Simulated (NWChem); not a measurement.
# InCl2F (SMILES [F][In]([Cl])[Cl]) at 3 levels

We compute a comparison of 3 runs (HF/3-21G, HF/def2-SVPD, CCSD(T)/STO-3G) of InCl2F. 

The results are computed with NWChem 7.3.0.

### 1 The molecule

InCl2F has 4 atoms, charge 0, and is taken as a singlet. SMILES: `[F][In]([Cl])[Cl]`. Geometry: a GFN2-xTB relaxation, a rough one for these elements and not checked as a minimum.

Bond lengths: In1–Cl2 2.288 Å, In1–Cl3 2.288 Å, In1–F4 1.977 Å. Angles: Cl2–In1–Cl3 131.3°, Cl2–In1–F4 114.3°, Cl3–In1–F4 114.4°.

### 2 Energy and gradient at HF/3-21G (run 1)

File job.nw:

```
start job
memory total 2200 mb

geometry units angstrom noautosym nocenter noautoz
  In       0.011420       0.019530       0.004260
  Cl       2.285790      -0.233540       0.013090
  Cl      -1.299600       1.894950      -0.018080
  F       -0.997610      -1.680940       0.000730
end

basis spherical bse
  In library 3-21G
  Cl library 3-21G
  F library 3-21G
end

scf
  singlet
  rhf
  thresh 1e-08
  maxiter 80
  print low
end

task scf gradient
```

Started as:

```sh
nwchem job.nw > job.out
```

The program printed:

```text
[...]
  functions       =    66
[...]
  wavefunction    = RHF
[...]
         Total SCF energy =  -6728.394221876903
      One-electron energy = -10462.166208895647
      Two-electron energy =   3148.692981512637
 Nuclear repulsion energy =    585.079005506108
        Time for solution =      5.3s
[...]
                         RHF ENERGY GRADIENTS
    atom               coordinates                        gradient
                 x          y          z           x          y          z
   1 In      0.021581   0.036906   0.008050    0.035307   0.059567   0.000191
   2 Cl      4.319517  -0.441327   0.024737   -0.029172   0.000495  -0.000196
   3 Cl     -2.455888   3.580936  -0.034166    0.014426  -0.025393   0.000183
   4 F      -1.885210  -3.176516   0.001379   -0.020560  -0.034668  -0.000177
 Task  times  cpu:        7.4s     wall:        7.4s
 Total times  cpu:        7.4s     wall:        7.4s
```

Run time: 8.1 s. Hardware: 1 thread of Intel Xeon Platinum 8488C (Sapphire Rapids), shared host; peak memory 0.099 GiB.

### 3 Energy and forces at HF/def2-SVPD (core potential) (run 2)

File run.py:

```python
from ase import Atoms
from ase.calculators.nwchem import NWChem

atoms = Atoms(['In', 'Cl', 'Cl', 'F'], positions=[
    [0.011420, 0.019530, 0.004260],
    [2.285790, -0.233540, 0.013090],
    [-1.299600, 1.894950, -0.018080],
    [-0.997610, -1.680940, 0.000730],
])

calc = NWChem(
    label='input',
    theory='scf',
    memory='2200 mb',
    basis='def2-SVPD',
    basispar='spherical bse',
    scf={'nopen': '0', 'rhf': None, 'thresh': '1e-08', 'maxiter': '80'},
    **{'ecp bse': {'In library': 'def2-SVPD'}},
)
atoms.calc = calc

forces = atoms.get_forces()
e = atoms.get_potential_energy()
print(f"E = {e:.6f} eV")
print("forces (eV/A):")
for s, f in zip(atoms.symbols, forces):
    print(f"{s:2s} {f[0]:10.5f} {f[1]:10.5f} {f[2]:10.5f}")
print("dipole (e A):", atoms.get_dipole_moment().round(4))
```

Started as:

```sh
export ASE_NWCHEM_COMMAND="nwchem PREFIX.nwi > PREFIX.nwo"
python run.py
```

The program printed:

```text
E = -32855.807130 eV
forces (eV/A):
In   -0.83365   -1.40804   -0.01337
Cl    0.62370    0.04613    0.00699
Cl   -0.25917    0.57058   -0.00072
F     0.46907    0.79128    0.00710
dipole (e A): [0.1951 0.3294 0.0072]
```

The calculator wrote input.nwi:

```
title "input"

permanent_dir input

scratch_dir input

start input

geometry units angstrom nocenter noautosym noautoz
  In 1.1420000000000000e-02 1.9529999999999999e-02 4.2599999999999999e-03
  Cl 2.2857900000000000e+00 -2.3354000000000000e-01 1.3089999999999999e-02
  Cl -1.2996000000000001e+00 1.8949499999999999e+00 -1.8079999999999999e-02
  F  -9.9761000000000000e-01 -1.6809400000000001e+00 7.2999999999999996e-04
end

memory 2200 mb

basis spherical bse noprint
   * library def2-SVPD
end

scf
  nopen 0
  rhf
  thresh 1e-08
  maxiter 80
end
ecp bse
  In library def2-SVPD
end

task scf gradient
```

input.nwo:

```text
Northwest Computational Chemistry Package (NWChem) 7.3.0
             --------------------------------------------------------

           Job information
           ---------------

    nwchem branch   = 7.3.0
    use scalapack   = T
    input           = input.nwi
    prefix          = input.
    data base       = input/input.db
    status          = startup
    nproc           =        1

           Memory information
           ------------------

    heap     =     72089594 doubles =      550.0 Mbytes
    stack    =     72089599 doubles =      550.0 Mbytes
    global   =    144179200 doubles =     1100.0 Mbytes (distinct from heap & stack)
    total    =    288358393 doubles =     2200.0 Mbytes
    verify   = yes
    hardfail = no

[... 114 lines left out ...]
 Total energy =   -1207.364777
[... 1 line left out ...]
 2-e energy   =     831.940906
[... 8 lines left out ...]
 Convergence threshold     :          1.000E-08
[... 13 lines left out ...]
       Final RHF  results
[... 3 lines left out ...]
      One-electron energy =  -2337.179314775193
[... 1 line left out ...]
 Nuclear repulsion energy =    297.491819905901
[... 50 lines left out ...]
                       ROHF Final Molecular Orbital Analysis
[... 427 lines left out ...]
  wavefunction    =   RHF

                         RHF ENERGY GRADIENTS

    atom               coordinates                        gradient
                 x          y          z           x          y          z
   1 In      0.021581   0.036906   0.008050    0.016212   0.027382   0.000260
   2 Cl      4.319517  -0.441327   0.024737   -0.012129  -0.000897  -0.000136
   3 Cl     -2.455888   3.580936  -0.034166    0.005040  -0.011096   0.000014
   4 F      -1.885210  -3.176516   0.001379   -0.009122  -0.015388  -0.000138

                 ----------------------------------------
                 |  Time  |  1-e(secs)   |  2-e(secs)   |
                 ----------------------------------------
                 |  CPU   |       0.05   |       7.42   |
                 ----------------------------------------
                 |  WALL  |       0.05   |       7.42   |
                 ----------------------------------------

 Task  times  cpu:       31.9s     wall:       31.9s
 Total times  cpu:       31.9s     wall:       31.9s
```

It took 33 s on 1 thread of Intel Xeon Platinum 8488C (Sapphire Rapids), shared host; peak memory 0.1 GiB.

### 4 A single-point energy at CCSD(T)/STO-3G (run 3)

File cl2fin.nw:

```
start cl2fin
memory stack 880 mb heap 220 mb global 1100 mb

geometry units angstroms noautosym nocenter noautoz
 In    0.011420    0.019530    0.004260
 Cl    2.285790   -0.233540    0.013090
 Cl   -1.299600    1.894950   -0.018080
 F    -0.997610   -1.680940    0.000730
end

basis spherical bse
 In library STO-3G
 Cl library STO-3G
 F library STO-3G
end

scf
 singlet
 rhf
 thresh 1e-08
 maxiter 80
 print low
end

ccsd
 freeze core 29
 maxiter 60
end

task ccsd(t) energy
```

Started as:

```sh
nwchem cl2fin.nw > cl2fin.out
```

The program printed:

```text
[...]
  functions       =    50
[...]
  wavefunction    = RHF
[...]
         Total SCF energy =  -6690.256740588082
      One-electron energy = -10435.575207522959
      Two-electron energy =   3160.239461428770
 Nuclear repulsion energy =    585.079005506108
        Time for solution =      5.2s
[...]
 Total MP2 energy:          -6690.304934127039814
[...]
             energy      energy      error      ampl     ampl      Block
                                                time     time      time
[...]
 Total CCSD energy:          -6690.316127427508036
[...]
 Total CCSD+T(CCSD) energy:          -6690.323161438604984
[...]
 Total CCSD(T) energy:               -6690.321682327760755
[...]
```

Wall time 20 s (1 thread of Intel Xeon Platinum 8488C (Sapphire Rapids), shared host); peak memory 0.13 GiB.

### 5 All runs side by side

```csv
run,level,core potential,task,energy (Eh),largest force (eV/Å),wall time
1,HF/3-21G,–,gradient,-6728.394222,3.561,8.1 s
2,HF/def2-SVPD (core potential),def2-SVPD,gradient,-1207.428651,1.636,33 s
3,CCSD(T)/STO-3G,–,energy,-6690.321682,–,20 s
```

### 6 Results

```
                                           quantity           value
                                run 3: total energy  -6690.32168 Eh
run 3: correlation energy (29 core orbitals frozen)       -64.9 mEh
                              run 3: (T) correction       -5.55 mEh
```

What this shows: Some runs of one species differ in core potentials or relativity; totals across that change don't compare. In run 3 the basis is minimal, so the values are rough. In runs 1, 3 relativity is left out where basis or elements ask for it. All runs together took 61 s, the longest 33 s.
